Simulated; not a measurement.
# InPd: one candidate structure, part 2 of 2

Where does InPd go from the start given, CuAu (L1_0) type (P4/mmm, No. 123)?

DFT PBE, scalar-relativistic, plane waves, PAW. The steps go on from the part before.

## (5) Results

The summary covers parts 1 to 2. Changes of volume or cell count from the first structure of part 1.

Formation energies count from the elements, computed with the same settings in runs not shown here.

| quantity | value |
| --- | --- |
| cell | a = 3.306 Å, b = 3.306 Å, c = 3.306 Å, α = 90.00°, β = 90.00°, γ = 90.00° |
| space group | Pm-3m (No. 221) |
| volume | 18.06 Å³/atom |
| gap on the mesh | none (metal) |
| formation energy from the elements | -0.487 eV/atom |

What this shows: The structure ended in another space group than at the start: P4/mmm to Pm-3m. With -0.49 eV/atom it lies under the elements, which doesn't yet make it stable against other compounds of them.

Time and hardware: 3 timed runs behind this (inputs of 2 atoms) needed 0.8 to 83 s of wall time each, on one thread of Intel Xeon 6975P-C (Granite Rapids). The hosts were shared with other jobs. The program was a development build.
